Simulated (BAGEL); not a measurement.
# TiHOF3 (SMILES [OH][Ti]([F])([F])[F]): HF/STO-3G (density fitting with qzvpp-jkfit)

Aim: the vertical ionisation energy of TiHOF3 at HF/STO-3G (density fitting with qzvpp-jkfit), from 2 runs. 

The results are computed with BAGEL 1.2.2.

5 further runs of the same task are left out: 5 that didn't finish.

### 1 The system as given

The species is TiHOF3 (6 atoms), meant as a singlet with charge 0. SMILES: `[OH][Ti]([F])([F])[F]`. The coordinates come from a PBE0-D4/def2-TZVP relaxation.

Bond lengths: O1–Ti2 1.762 Å, Ti2–F3 1.749 Å, Ti2–F4 1.750 Å, Ti2–F5 1.750 Å, O1–H6 0.957 Å. Angles: O1–Ti2–F3 109.1°, O1–Ti2–F4 109.8°, O1–Ti2–F5 109.8°, F3–Ti2–F4 110.1°, F3–Ti2–F5 110.1°, F4–Ti2–F5 107.8°, Ti2–O1–H6 142.9°.

### 2 A single-point energy at HF/STO-3G (density fitting with qzvpp-jkfit)

Contents of input.json:

```json
{ "bagel": [

{
  "title": "molecule",
  "basis": "sto-3g",
  "df_basis": "qzvpp-jkfit",
  "angstrom": "true",
  "geometry": [
    { "atom": "O", "xyz": [      -0.850000,       0.554100,       0.860000 ] },
    { "atom": "Ti", "xyz": [       0.347100,      -0.222700,      -0.172700 ] },
    { "atom": "F", "xyz": [       1.621000,      -0.884700,       0.826900 ] },
    { "atom": "F", "xyz": [      -0.409700,      -1.495500,      -1.105300 ] },
    { "atom": "F", "xyz": [       1.008200,       0.944500,      -1.296700 ] },
    { "atom": "H", "xyz": [      -1.674500,       1.040400,       0.841700 ] }
  ]
},

{ "title": "hf" },

{ "title": "print", "file": "orbitals.molden", "orbitals": "true" }

]}
```

On the command line:

```console
$ BAGEL_NUM_THREADS=1 BAGEL input.json > input.out
```

Standard output:

```text
* using 1 threads per process

  ===============================================================
  ===============================================================

  *** Geometry ***

  { "atom" : "O", "xyz" : [     -1.606267,      1.047097,      1.625164 ] },
  { "atom" : "Ti", "xyz" : [      0.655924,     -0.420842,     -0.326356 ] },
  { "atom" : "F", "xyz" : [      3.063246,     -1.671841,      1.562615 ] },
  { "atom" : "F", "xyz" : [     -0.774221,     -2.826085,     -2.088714 ] },
  { "atom" : "F", "xyz" : [      1.905222,      1.784846,     -2.450408 ] },
  { "atom" : "H", "xyz" : [     -3.164346,      1.966071,      1.590582 ] },

  Number of auxiliary basis functions:      590

  Since a DF basis is specified, we compute 2- and 3-index integrals:
    o Being stored without compression. Storage requirement is 0.007 GB

  Number of basis functions:       39
  Number of electrons      :       58

    * METHOD: MOLECULE                             0.29

  *** RHF ***

  === Nuclear Repulsion ===
   330.3233350478

      * DIIS with orbital gradients will be used.

  === RHF iteration (sto-3g) ===
      0      -1208.51815665          0.02300159           0.05
      1      -1208.67337462          0.01552852           0.04
      2      -1208.74371508          0.00067333           0.04
      3      -1208.74403549          0.00009718           0.04
      4      -1208.74404091          0.00002822           0.04
      5      -1208.74404139          0.00000814           0.04
      6      -1208.74404146          0.00000221           0.04
      7      -1208.74404146          0.00000031           0.04
      8      -1208.74404146          0.00000009           0.04
      9      -1208.74404146          0.00000004           0.04
     10      -1208.74404146          0.00000001           0.04
    * SCF iteration converged.

    * Permanent dipole moment:
           (    0.533226,    -0.320634,    -0.074501) a.u.

    * METHOD: HF                                   0.61

    * METHOD: PRINT                                0.00

  ===============================================================
```

Run time: 1.1 s. Hardware: 1 thread of Arm Neoverse V1, shared host; peak memory 0.084 GiB.

### 3 The doublet cation

Contents of hf.json:

```json
{ "bagel": [

{
  "title": "molecule",
  "basis": "sto-3g",
  "df_basis": "qzvpp-jkfit",
  "angstrom": "true",
  "geometry": [
    { "atom": "O", "xyz": [   -0.850000,    0.554100,    0.860000 ] },
    { "atom": "Ti", "xyz": [    0.347100,   -0.222700,   -0.172700 ] },
    { "atom": "F", "xyz": [    1.621000,   -0.884700,    0.826900 ] },
    { "atom": "F", "xyz": [   -0.409700,   -1.495500,   -1.105300 ] },
    { "atom": "F", "xyz": [    1.008200,    0.944500,   -1.296700 ] },
    { "atom": "H", "xyz": [   -1.674500,    1.040400,    0.841700 ] }
  ]
},
{ "title": "uhf", "charge": 1, "nopen": 1 },
{ "title": "print", "file": "orbitals.molden", "orbitals": "true" }

]}
```

On the command line:

```console
$ BAGEL_NUM_THREADS=1 BAGEL hf.json > hf.out
```

Standard output:

```text
* using 1 threads per process

  ===============================================================
  ===============================================================

  *** Geometry ***

  { "atom" : "O", "xyz" : [     -1.606267,      1.047097,      1.625164 ] },
  { "atom" : "Ti", "xyz" : [      0.655924,     -0.420842,     -0.326356 ] },
  { "atom" : "F", "xyz" : [      3.063246,     -1.671841,      1.562615 ] },
  { "atom" : "F", "xyz" : [     -0.774221,     -2.826085,     -2.088714 ] },
  { "atom" : "F", "xyz" : [      1.905222,      1.784846,     -2.450408 ] },
  { "atom" : "H", "xyz" : [     -3.164346,      1.966071,      1.590582 ] },

  Number of auxiliary basis functions:      590

  Since a DF basis is specified, we compute 2- and 3-index integrals:
    o Being stored without compression. Storage requirement is 0.007 GB

  Number of basis functions:       39
  Number of electrons      :       58

    * METHOD: MOLECULE                             0.30

  *** Open-shell HF ***

  === Nuclear Repulsion ===
   330.3233350478

      * DIIS with orbital gradients will be used.

  === UHF iteration (sto-3g) ===
      0      -1208.17765539          0.04877004           0.09
      1      -1208.31639488          0.04416071           0.09
      2      -1208.40635350          0.02327194           0.09
      3      -1208.45364254          0.00088742           0.09
      4      -1208.45396038          0.00030888           0.09
      5      -1208.45401493          0.00012539           0.09
      6      -1208.45402901          0.00003430           0.09
      7      -1208.45403138          0.00000961           0.09
      8      -1208.45403182          0.00000447           0.08
      9      -1208.45403196          0.00000320           0.08
     10      -1208.45403202          0.00000114           0.09
     11      -1208.45403203          0.00000038           0.09
     12      -1208.45403203          0.00000024           0.09
     13      -1208.45403203          0.00000021           0.09
     14      -1208.45403203          0.00000020           0.09
     15      -1208.45403203          0.00000020           0.09
     16      -1208.45403203          0.00000019           0.08
     17      -1208.45403203          0.00000017           0.08
     18      -1208.45403203          0.00000012           0.08
     19      -1208.45403203          0.00000006           0.08
     20      -1208.45403203          0.00000004           0.08
     21      -1208.45403203          0.00000002           0.08
     22      -1208.45403203          0.00000001           0.09
    * SCF iteration converged.

    * S^2 (UHF) is 0.7563

    * Permanent dipole moment:
           (    2.126054,    -1.334856,    -1.182789) a.u.

    * METHOD: UHF                                  2.13

    * METHOD: PRINT                                0.00

  ===============================================================
```

Wall time 2.5 s (1 thread of Arm Neoverse V1, shared host); peak memory 0.084 GiB.

### 4 Summary of results

Level: HF/STO-3G (density fitting with qzvpp-jkfit).

| quantity | value |
| --- | --- |
| singlet TiHOF3: total energy | -1208.74404 Eh |
| singlet TiHOF3: dipole moment | 1.59 D |
| singlet TiHOF3: HOMO energy | -10.49 eV |
| singlet TiHOF3: LUMO energy | 9.43 eV |
| singlet TiHOF3: HOMO–LUMO gap | 19.92 eV |
| doublet cation: total energy | -1208.45403 Eh |
| doublet cation: ⟨S²⟩ | 0.756 |
| vertical ionisation energy (to the doublet cation) | 7.892 eV |

The vertical ionisation energy comes to 7.89 eV (761 kJ/mol). −ε(HOMO) before ionisation, 10.49 eV, is 2.60 eV above this ionisation energy. In a minimal basis such a difference can be off by several eV, whatever the method.
